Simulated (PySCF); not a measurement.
# CH2NS2V ([V(NCS)(H2S)]+): the cost of one run

Computed with PySCF 2.14.0 and routines of our own; the level stands in each step. Atoms count from 0.

## 1. The starting structure

7 atoms, charge 1, states of the metal's open shell are computed; geometry from: model geometry, bond lengths from ionic radii.

## 2. Ligand-field states: state-averaged CASSCF

What the job is given:

```
{"job": {"kind": "lf", "basis": {"metal": "x2c-TZVPall", "ligand": "x2c-SVPall"}, "nevpt": true}, "charge": 1, "metal": "V", "open_shell": "d3"}
V      0.000000     0.000000     0.000000
N      0.000000     0.000000     1.930000
C      0.000000     0.000000     3.100000
S      0.000000     0.000000     4.730000
S      0.000000     0.000000    -2.350000
H     -0.880000     0.970000    -2.650000
H     -0.880000    -0.970000    -2.650000
```

Level: state-averaged CASSCF of the metal d shell, SC-NEVPT2 on the averaged canonical orbitals, state-interaction spin-orbit coupling.

The run is started by

```console
$ OMP_NUM_THREADS=1 python lf_run.py task.json out
```

One launch serves the whole session: the jobs run in the order shown.

**Question.** How long does this first job take on 1 thread of Arm Neoverse V2, shared host, and how much memory does it need?

About 7.5 s, with a peak of 0.28 GiB.
